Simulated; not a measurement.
# BH5OSi2: molecular dynamics, part 2 of 2

The plan is to follow the molecule's vibrations and see whether its bonds hold. The start is relaxed first. Runs: 400 steps of 0.5 fs under a Langevin thermostat at 50 K; 400 steps of 1 fs under a Nosé-Hoover thermostat at 300 K. SMILES of the start: O[SiH2]B=[SiH2].

RKS PBE-D4/6-31G*.

## (10) The output, continued: dynamics from the last frame of an earlier run

The log, continued (excerpt; [...] marks lines left out):

```text
md step   162: t =   162.00 fs  T =   350.6 K  F+E_penalty+E_count = -18544.97628768 eV  E_kin = 0.317222 eV  conserved = -18544.84352969 eV  (30 SCF iters, 3 dispersion substeps)
[...]
md step   180: t =   180.00 fs  T =   272.9 K  F+E_penalty+E_count = -18544.86504880 eV  E_kin = 0.246970 eV  conserved = -18544.84307968 eV  (30 SCF iters, 3 dispersion substeps)
[...]
md step   198: t =   198.00 fs  T =   238.6 K  F+E_penalty+E_count = -18544.78836775 eV  E_kin = 0.215882 eV  conserved = -18544.84300394 eV  (31 SCF iters, 3 dispersion substeps)
[...]
md step   216: t =   216.00 fs  T =   232.8 K  F+E_penalty+E_count = -18544.73182831 eV  E_kin = 0.210666 eV  conserved = -18544.83856779 eV  (31 SCF iters, 3 dispersion substeps)
[...]
Total energy: -18544.85365480 eV, -681.5108016606 hartree
Atom 0 at     0.142425     2.797710    -0.295379 Å, force    -1.148489     0.361790     1.278628 eV/Å
Atom 1 at     0.117727     1.409162     0.605653 Å, force    -0.794837    -0.998899     0.744686 eV/Å
Atom 2 at    -0.386939    -0.343952    -0.084943 Å, force     0.315924    -0.695487    -0.348563 eV/Å
Atom 3 at    -0.386837    -2.217034    -0.341971 Å, force     0.361345     1.284366     0.388004 eV/Å
Atom 4 at     0.801851     2.755342    -0.953480 Å, force     1.649710     0.160950    -2.006036 eV/Å
Atom 5 at     1.424839     0.757606     1.058373 Å, force     0.183974     0.363513    -0.044399 eV/Å
Atom 6 at    -0.703867     1.814841     1.770644 Å, force     0.000374     0.076848     0.301242 eV/Å
Atom 7 at     0.757575    -3.100926    -0.572628 Å, force     0.771506    -0.087226     0.125399 eV/Å
Atom 8 at    -1.500233    -2.897860    -0.922875 Å, force    -1.339507    -0.465854    -0.438960 eV/Å
Dipole moment:     0.237666     0.005760    -0.158288 e Å
```

It took 14 min on 2 threads of Arm Neoverse N1, shared host; peak memory 0.13 GiB.

## (11) What the atoms did

The trajectory, every 16 steps (energies from step 0):

```
time (fs)  T (K)  potential energy change (meV/atom)  conserved energy change (meV/atom)
      0.0    300                                 0.0                                0.00
     16.0    177                                13.0                                0.50
     32.0    145                                16.4                                0.09
     48.0    200                                12.2                                0.51
     64.0    246                                 8.8                                0.40
     80.0    234                                11.4                                0.20
     96.0    226                                14.7                                0.62
    112.0    267                                12.3                                0.06
    128.0    245                                18.3                                0.57
    144.0    396                                 6.5                                0.31
    160.0    382                                11.9                                0.37
    176.0    248                                30.2                                0.80
    192.0    357                                23.3                                0.48
    208.0    369                                26.8                                1.15
    224.0    283                                39.2                                0.64
    240.0    373                                35.5                                1.10
    256.0    507                                25.9                                0.69
    272.0    478                                32.7                                0.88
    288.0    425                                41.8                                1.26
    304.0    697                                15.7                                0.17
    320.0    546                                32.7                                1.42
    336.0    523                                33.1                                0.35
    352.0    445                                40.1                                1.23
    368.0    491                                33.1                                1.38
    384.0    417                                36.1                                0.53
    400.0    443                                29.7                                1.25
```

time (fs), T (K) and a bar:
```
      0.0        300 ############
     17.0        202 ####
     35.0        150 
     52.0        178 ##
     70.0        173 ##
     87.0        176 ##
    104.0        171 ##
    122.0        276 ##########
    139.0        288 ###########
    157.0        348 ################
    174.0        314 ##############
    191.0        356 #################
    209.0        411 ######################
    226.0        309 #############
    243.0        393 ####################
    261.0        341 ################
    278.0        501 #############################
    296.0        512 ##############################
    313.0        377 ###################
    330.0        372 ##################
    348.0        475 ###########################
    365.0        485 ############################
    383.0        353 #################
    400.0        443 ########################
```

Maxima of the velocity power spectrum (cm⁻¹, relative height; resolution about 170 cm⁻¹): 130 (26), 790 (100), 1040 (52), 2190 (53), 3730 (34).

## (12) Positions and forces

Positions (Å) and forces (eV/Å):

```xyz
9
time_fs=50.0 T=211 dE=0.0986
O     0.122    2.717   -0.451   -0.232   -1.242    0.849
Si    0.112    1.398    0.689    0.307    1.609   -0.412
B    -0.343   -0.422    0.210    0.267   -0.139   -0.094
Si   -0.377   -2.142   -0.464    0.564    0.491    0.121
H     0.531    2.340   -1.250    0.110    0.203   -0.472
H     1.547    1.171    1.131    0.013   -0.288    0.052
H    -0.601    1.970    1.858   -0.221    0.024    0.151
H     0.731   -3.119   -0.338    0.197   -0.096    0.025
H    -1.690   -2.700   -0.657   -1.006   -0.562   -0.219
9
time_fs=100.0 T=211 dE=0.1516
O     0.091    2.622   -0.509    0.274   -1.384   -0.332
Si    0.158    1.437    0.758   -0.064    0.421   -1.058
B    -0.428   -0.358    0.173    0.514   -0.939   -0.184
Si   -0.376   -2.143   -0.471   -0.628    0.502   -0.093
H     0.340    2.135   -1.367   -0.398    0.803    1.246
H     1.593    1.154    1.133    0.021   -0.166    0.124
H    -0.550    1.919    1.974   -0.105    0.338   -0.039
H     0.861   -2.992   -0.233   -0.370    0.189   -0.100
H    -1.612   -2.788   -1.152    0.757    0.237    0.435
9
time_fs=150.0 T=228 dE=0.2300
O     0.091    2.532   -0.509   -1.178    1.733    1.627
Si    0.126    1.459    0.744   -0.335   -1.765    0.402
B    -0.232   -0.448    0.240    0.357    1.788    0.556
Si   -0.397   -2.079   -0.484   -0.670   -1.819   -0.794
H     0.430    2.168   -1.297    0.834   -0.901   -2.134
H     1.548    1.301    1.200    0.066    0.127    0.480
H    -0.925    1.701    1.820    0.477    0.508   -0.305
H     0.714   -3.088   -0.575   -0.062    0.124    0.027
H    -1.786   -2.656   -0.781    0.511    0.205    0.141
9
time_fs=200.0 T=161 dE=0.4095
O     0.062    2.546   -0.505    0.986    0.292   -2.564
Si    0.118    1.474    0.732    0.484   -0.213    1.195
B    -0.022   -0.438    0.371   -0.465   -1.939   -0.864
Si   -0.449   -2.124   -0.542    1.775    2.091    0.781
H     0.819    2.287   -1.145   -1.427    0.719    0.930
H     1.405    1.885    1.403   -0.030   -0.509    0.514
H    -1.088    1.649    1.609   -0.034    0.226   -0.009
H     0.496   -3.254   -0.436    0.406   -0.229   -0.043
H    -1.778   -2.614   -0.551   -1.694   -0.438    0.060
9
time_fs=250.0 T=432 dE=0.2792
O     0.100    2.567   -0.534   -0.970   -0.102    0.334
Si    0.085    1.450    0.744    1.476   -0.309   -0.566
B    -0.039   -0.516    0.227    0.281    2.593    1.081
Si   -0.439   -2.093   -0.488   -0.368   -1.949   -0.767
H     0.915    2.498   -1.053    0.283   -0.026   -0.174
H     1.359    1.841    1.480   -0.005   -0.595    0.098
H    -0.933    1.690    1.775   -0.763    0.267    0.012
H     0.574   -3.167   -0.719    0.097    0.017   -0.056
H    -1.835   -2.636   -0.439   -0.031    0.104    0.037
9
time_fs=300.0 T=506 dE=0.3131
O     0.144    2.701   -0.486   -0.146   -1.197    1.506
Si    0.120    1.419    0.732    0.291    2.009   -0.056
B    -0.220   -0.362    0.133   -0.081   -2.148   -0.777
Si   -0.419   -2.178   -0.453   -0.839    0.963    0.258
H     0.387    2.269   -1.322    0.069   -0.038   -0.424
H     1.415    1.445    1.567   -0.380   -0.098   -0.367
H    -1.000    1.668    1.730    0.128    0.177   -0.290
H     0.901   -2.920   -0.651   -0.653   -0.019   -0.013
H    -1.899   -2.780   -0.656    1.610    0.349    0.163
9
time_fs=350.0 T=501 dE=0.3097
O     0.202    2.732   -0.399   -0.640   -1.442   -1.098
Si    0.121    1.413    0.712   -1.346   -0.389   -1.009
B    -0.403   -0.347   -0.138    0.815    0.917    0.506
Si   -0.374   -2.173   -0.367   -0.166   -0.191   -0.048
H    -0.177    2.357   -1.286    0.895    0.837    1.731
H     1.426    0.790    1.173    0.033    0.433    0.148
H    -0.900    1.767    1.793    0.674    0.016   -0.082
H     0.816   -3.084   -0.354    0.003    0.153   -0.035
H    -1.603   -2.727   -0.973   -0.268   -0.333   -0.113
9
time_fs=400.0 T=443 dE=0.2671
O     0.142    2.798   -0.295   -1.149    0.362    1.279
Si    0.118    1.409    0.606   -0.795   -0.999    0.745
B    -0.387   -0.344   -0.085    0.316   -0.696   -0.349
Si   -0.387   -2.217   -0.342    0.361    1.284    0.388
H     0.802    2.755   -0.954    1.650    0.161   -2.006
H     1.425    0.758    1.058    0.184    0.363   -0.044
H    -0.704    1.815    1.771    0.000    0.077    0.301
H     0.758   -3.101   -0.573    0.771   -0.087    0.125
H    -1.500   -2.898   -0.923   -1.339   -0.466   -0.439
```

Reading of run 2. Against a set 300 K the second half averages 418 K with a spread of 96 K. The conserved energy strays from its start by at most 1.90 meV/atom, 5.8 % of the mean kinetic energy, which is poor: the step of 1 fs is too long for the fastest motion. No bond forms or breaks.

## (13) Results

The summary covers parts 1 to 2.

| quantity | value |
| --- | --- |
| relaxation of the start | 8 moves, 0.288 eV lower |
| run 1: length | 400 steps of 0.5 fs |
| run 1: temperature, first and last step | 44 and 31 K |
| run 1: temperature, second half | mean 44 K, from 21 to 73 K |
| run 1: potential energy, second half | +4 meV/atom from this run's first step |
| run 1: bonds formed or broken | 0 |
| run 2: length | 400 steps of 1 fs |
| run 2: temperature, first and last step | 300 and 443 K |
| run 2: temperature, second half | mean 418 K, from 161 to 697 K |
| run 2: potential energy, second half | +37 meV/atom from this run's first step |
| run 2: largest change of the conserved energy | 1.90 meV/atom |
| run 2: bonds formed or broken | 0 |

In words: Mean temperatures of the second halves: 44 K, 418 K. No bond formed or broke in any run. Averages from a run of 400 fs with 9 atoms are rough. The nuclei move classically, without zero-point motion, which matters most for hydrogen.
